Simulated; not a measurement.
**GeN: a single point and what it writes**

One self-consistent run on GeN (a structure type of another compound, with these elements put in), nothing relaxed, to see its forces and stress, its levels, and how its atoms share the electrons.

Method: DFT, PBEsol, no spin polarisation, plane waves, PAW.

### 1 The cell

The structure is hexagonal, space group P6_3mc (No. 186). Conventional cell: a = 3.179 Å, b = 3.179 Å, c = 5.164 Å, α = 90.00°, β = 90.00°, γ = 120.00°. Ge (site symmetry 3m) has 4 N at 1.94 to 1.95 Å as nearest neighbours. N (site symmetry 3m) is surrounded by 4 Ge at 1.94 to 1.95 Å.

As a file:

```
Ge N
1.0
     1.58948    2.75305    0.00000
    -1.58948    2.75305    0.00000
     0.00000    0.00000    5.16430
Ge N
2 2
Cartesian
  -0.0002 1.8355 0.0000
  -0.0002 3.6706 2.5821
  -0.0002 1.8355 1.9366
  -0.0002 3.6706 4.5188
```

It is a restart: the density comes from an earlier run on this cell.

### 2 The calculation

input.yaml

```yaml
crystal:
  lattice:
    - [1.589476, 2.753052, 0.0]
    - [-1.589476, 2.753052, 0.0]
    - [0.0, 0.0, 5.164297]
  atoms:
    - { symbol: Ge, position: [0.3333, 0.3334, 0.0] }
    - { symbol: Ge, position: [0.6666, 0.6667, 0.5] }
    - { symbol: "N", position: [0.3333, 0.3334, 0.375] }
    - { symbol: "N", position: [0.6666, 0.6667, 0.875] }
  symmetry: { tolerance: 0.0003 }
kpoints:
  mp_grid: { grid: [12, 12, 7], shift: [0, 0, 0] }
  band_path:
    path:
      - [0.0, 0.0, 0.0]
      - [0.49999997, -1.1e-07, 0.0]
      - [0.66666656, 0.33333317, 0.0]
      - [0.0, 0.0, 0.0]
      - [0.0, 0.0, 0.5]
      - [0.49999997, -1.1e-07, 0.5]
      - [0.66666656, 0.33333317, 0.5]
      - [0.0, 0.0, 0.5]
      - [0.49999997, -1.1e-07, 0.5]
      - [0.49999997, -1.1e-07, 0.0]
      - [0.66666656, 0.33333317, 0.5]
    npoints: 6
magnetization:
  spin_polarized: false
scf:
  occupations: { method: fermi_dirac }
  lower_state_search: "off"
  max_iter: 200
hamiltonian:
  pseudopotentials: { kind: paw }
  xc: pbesol
basis:
  ecutwfc: 420
  fft_grid_basis: typed
output:
  forces: true
  stress: true
  eigenvalues: true
  bader: true
  populations: true
  elf: true
  write_potential: true
  volumetric_format: npy
  dos:
    e_range: [-12, 8]
    de: 0.05
    projected: { site_lists: { Ge: [Ge], "N": ["N"] } }
checkpoint:
  read: saved_state
```

What it wrote, cut to the lines that bear on the results:

```text
Warning: the atoms were moved onto the symmetric positions of the space group found under crystal.symmetry.tolerance 3.0e-4 (fractional; no operation is sought that the atoms, as they stand in a round, miss by more than twice it, and no atom is moved by as much as it), and the run uses [...]
Warning: checkpoint.read: basis.xc_grid differs: saved 1, current 2 (points along each axis for each point of the dense box; where the key is left out runs that use forces, runs that use the stress, dielectric runs by a finite field, finite-displacement phonons, runs of [...]
Warning: RAYON_NUM_THREADS=1 ignored (pool sized by the plan → 1); use --threads N
[...]
Pseudopotentials: kind: paw
Pseudopotential: Ge, paw, valence charge 14, recommended cutoff 420 eV (normal), Ge.paw
Pseudopotential: N, paw, valence charge 5, recommended cutoff 420 eV (normal), N.paw
Functional definition: PBEsol
[...]
Crystal: 4 atoms, lattice volume = 45.197 Å³
Basis set: ecut = 420 eV, 881 PW (Γ), exchange–correlation on 48×48×72 points (8 copies of the dense FFT grid, shifted against one another)
Bands: 23, of which v1, the nominal top of the filled ones, is band 19 counted from 1 (18 counted from 0)
Symmetry: 12 space group operations
Space group: P63mc (ITA 186), of the structure as read, at distance tolerance 1.1e-3 Å
k-points: 76 of 1008 (time reversal used)
[...]
SCF iter   1: F=—  HF=-9261.431819 eV  |F-HF|=—  |Δ(HF+E_count)|=         —  Δρ=1.36e-3  dr2=3.90e-4  ethr=1.26e-6  ⟨swp⟩=2.2  Hψ=10791  notcnv=0
[...]
SCF iter   6: F=-9261.432013 eV  HF=-9261.432013 eV  |F-HF|=6.04e-10  |Δ(HF+E_count)|=   1.26e-7  Δρ=6.31e-6  dr2=1.78e-8  ethr=2.63e-10  ⟨swp⟩=5.2  Hψ=11243  notcnv=0
[...]
NSCF: frozen V_eff on 61 k-points
SCF converged after 6 iterations
Free energy (F): -9261.432013 eV
[...]
E sigma→0 (E₀):  -9261.399563 eV
Entropy (-TS):   -0.064901 eV (-16.225 meV/atom)
Fermi energy:    14.393415 eV
[...]
--- Forces (eV/Å), atoms counted from 1 ---
  atom   1  Ge     0.00000000     0.00000000     0.11554403
  atom   2  Ge     0.00000000     0.00000000     0.11554403
  atom   3  N     -0.00000000    -0.00000000    -0.11553885
  atom   4  N      0.00000000     0.00000000    -0.11553885
[...]
--- Stress (GPa, compression-positive) ---
       26.255634       0.000000       0.000000
        0.000000      26.255634      -0.000000
        0.000000      -0.000000      27.558520
  P = ⅓ Tr σ = 26.6899 GPa (266.899 kbar)
--- Band table (eV; the first three rows and the last of 76) ---
  k-point 0: bands = ["-12.4224", "-12.3572", "-12.3395", "-12.3395", "-12.3201", "-12.3201", "-12.2645", "-12.2645", "-12.2260", "-12.2260", "-6.4689", "-3.7783", "1.9196", "8.4942", "8.4942", "9.5540", "9.6433", "9.6433", "11.1265", "12.7419", "18.1149", "18.1149", "18.9260"]
[...]
--- Löwdin populations: 4 sites ---
  site symbol       q [e]
     0     Ge     13.1779
     1     Ge     13.1779
     2      N      5.7424
     3      N      5.7424
  spilling = 0.004192 (of n_electrons = 38.000000)
--- Bader charges: 4 sites ---
  site symbol  charge [e]  shift [e]
     0     Ge      1.4644     0.0120
     1     Ge      1.4644     0.0120
     2      N     -1.4644     0.0120
     3      N     -1.4644     0.0120
  estimated error of the sums over rays = 4.0e-4 e
```

Wall time 53 s (1 thread, shared host); peak memory 0.37 GiB.

### 3 Forces on the atoms, stress on the cell

Sizes of the largest forces and where they point against the nearest neighbour:

| atom | force (eV/Å) | nearest | distance (Å) | direction |
| --- | --- | --- | --- | --- |
| Ge2 | 0.116 | N4 | 1.94 | (others are as near) |
| Ge1 | 0.116 | N3 | 1.94 | (others are as near) |
| N4 | 0.116 | Ge2 | 1.94 | (others are as near) |
| N3 | 0.116 | Ge1 | 1.94 | (others are as near) |

Diagonalising the stress gives 26.26, 26.26, 27.56 GPa, so P = 26.69 GPa (positive in compression).

### 4 Band structure

Levels near the Fermi level at the path's corners (eV):

| point | band 18 | band 19 | band 20 | band 21 | band 22 | band 23 |
| --- | --- | --- | --- | --- | --- | --- |
| Γ | -4.75 | -3.27 | -1.65 | 3.72 | 3.72 | 4.53 |
| M | -5.79 | -0.72 | 0.09 | 0.98 | 3.48 | 4.53 |
| K | -7.60 | -0.06 | 2.31 | 2.31 | 3.75 | 4.76 |
| Γ | -4.75 | -3.27 | -1.65 | 3.72 | 3.72 | 4.53 |
| A | -5.35 | -1.11 | -1.11 | 3.13 | 3.13 | 4.42 |
| L | -6.79 | -1.11 | -1.11 | 1.89 | 1.89 | 5.16 |
| H | -6.32 | 0.55 | 0.55 | 2.43 | 2.43 | 3.82 |
| A | -5.35 | -1.11 | -1.11 | 3.13 | 3.13 | 4.42 |
| L | -6.79 | -1.11 | -1.11 | 1.89 | 1.89 | 5.16 |
| M | -5.79 | -0.72 | 0.09 | 0.98 | 3.48 | 4.53 |
| H | -6.32 | 0.55 | 0.55 | 2.43 | 2.43 | 3.82 |

The same bands between the corners:

```
distance (1/Å)  band 20  band 21
          0.00    -1.65     3.72
          0.38    -0.23     2.52
          0.76    -0.07     1.63
          1.14     0.09     0.98
          1.36     0.61     0.80
          1.58     1.70     1.90
          1.80     2.31     2.31
          2.24     1.02     1.94
          2.68     0.20     2.35
          3.12    -1.65     3.72
          3.32    -1.55     3.79
          3.52    -1.30     3.23
          3.73    -1.11     3.13
          4.11    -0.01     2.07
          4.49    -0.56     2.11
          4.87    -1.11     1.89
          5.09    -0.58     2.16
          5.31     0.23     2.56
          5.53     0.55     2.43
          5.97     0.36     2.48
          6.40     0.29     1.89
          6.84    -1.11     3.13
          7.22    -0.01     2.07
          7.60    -0.56     2.11
          7.98    -1.11     1.89
          8.19    -0.60     1.94
          8.39    -0.64     1.81
          8.59     0.09     0.98
          8.89     0.24     1.75
          9.19     1.14     2.03
          9.49     0.55     2.43
```

### 5 Total and projected density of states

States per cell by energy window, from dos.tsv and pdos.tsv (tetrahedra; eV from the Fermi level):

| from | to | total | Ge s | Ge p | N s | N p |
| --- | --- | --- | --- | --- | --- | --- |
| -8.0 | -7.0 | 2.03 | 0.07 | 0.52 | 0.04 | 1.37 |
| -7.0 | -6.0 | 2.98 | 0.05 | 0.61 | 0.03 | 2.27 |
| -6.0 | -5.0 | 1.40 | 0.01 | 0.18 | 0.01 | 1.19 |
| -5.0 | -4.0 | 0.09 | 0.00 | 0.00 | 0.00 | 0.08 |
| -4.0 | -3.0 | 0.00 | 0.00 | 0.00 | 0.00 | 0.00 |
| -3.0 | -2.0 | 0.03 | 0.01 | 0.00 | 0.01 | 0.01 |
| -2.0 | -1.0 | 0.25 | 0.06 | 0.06 | 0.07 | 0.04 |
| -1.0 | 0.0 | 1.62 | 0.37 | 0.55 | 0.37 | 0.27 |
| 0.0 | 1.0 | 1.71 | 0.40 | 0.55 | 0.25 | 0.37 |
| 1.0 | 2.0 | 1.40 | 0.30 | 0.45 | 0.08 | 0.43 |
| 2.0 | 3.0 | 2.48 | 0.50 | 0.94 | 0.07 | 0.74 |

### 6 Charges

By element, from the tables in the log (a charge is positive for electrons lost):

| element | atoms | Bader charge (e) | Bader volume (Å³) | Löwdin charge (e) |
| --- | --- | --- | --- | --- |
| Ge | 2 | +1.46 | 11.1 | +0.82 |
| N | 2 | -1.46 | 11.5 | -0.74 |

Löwdin charges rest on a small set of atomic orbitals that misses 0.4 % of the electrons, so they need not add up to the cell's charge and can differ from Bader's even in sign.

### 7 Real-space fields

Maps in the plane spanned by b and c at height 0.333 along a (axes of the input's cell), one cell: b runs left to right (10 points from zero), c bottom to top (16 points), 90° apart. Inside the augmentation spheres the fields are the smooth ones.

Valence density. Ten steps from '0' (0.09 e/Å³) to '9' (49.80 e/Å³), finer at the low end (step k begins (100^(k/10) - 1)/99 of the way up):
```
1147631111
1112211111
0000000000
0000000000
0000000000
0000000000
0000000000
1122211111
1234421100
1244431000
0134421000
0122210000
0011110000
0012210000
0147631000
1269941000
```

ELF. Ten even steps from '0' (0.00) to '9' (0.84):
```
4310024555
5333334566
4333333455
2122211233
2100011222
2111112333
3345543333
3689985333
4896797433
5981398433
4896797322
2599984111
2356643101
2333333211
3310023322
3302013434
```

Atoms within 0.2 Å of the plane, in fractions of b and c: Ge at (0.33, 0.00), N at (0.33, 0.38).

Scans along the contacts give these minima of the density:

| contact | length (Å) | minimum at (fraction) | density (e/Å³) | ELF |
| --- | --- | --- | --- | --- |
| Ge1–N3 | 1.937 | deep in a PAW sphere | – | – |

```
fraction  Ge1–N3
     0.2      11
     0.3    2.47
     0.4   0.964
     0.5   0.801
     0.6     1.1
     0.7    1.89
     0.8     3.1
```

(Smooth valence density in e/Å³ at fractions of each contact.)

### 8 Outcome

| quantity | value |
| --- | --- |
| largest force | 0.116 eV/Å on Ge |
| pressure | 26.7 GPa |
| formation energy (elements from separate runs) | 0.63 eV/atom |
| character | metal |
| density of states, mean within 0.25 eV of the Fermi level | 2.1 per eV per cell |
| Bader charges | Ge +1.46, N -1.46 e |

What this shows: Bands cross the Fermi level: a metal; within 0.25 eV of the Fermi level the density of states averages 2.1 per eV per cell, mostly Ge p (33 %), Ge s (23 %) and N p (20 %). At 26.7 GPa the cell is compressed and would expand, and unequal principal stresses would change its shape. The atoms are not at rest: the largest force, 0.12 eV/Å, acts on Ge. Against the elements' reference phases (Ge diamond, N2 molecule; separate runs with the same functional) the formation energy is 0.63 eV per atom, so at this geometry it is not bound against them.
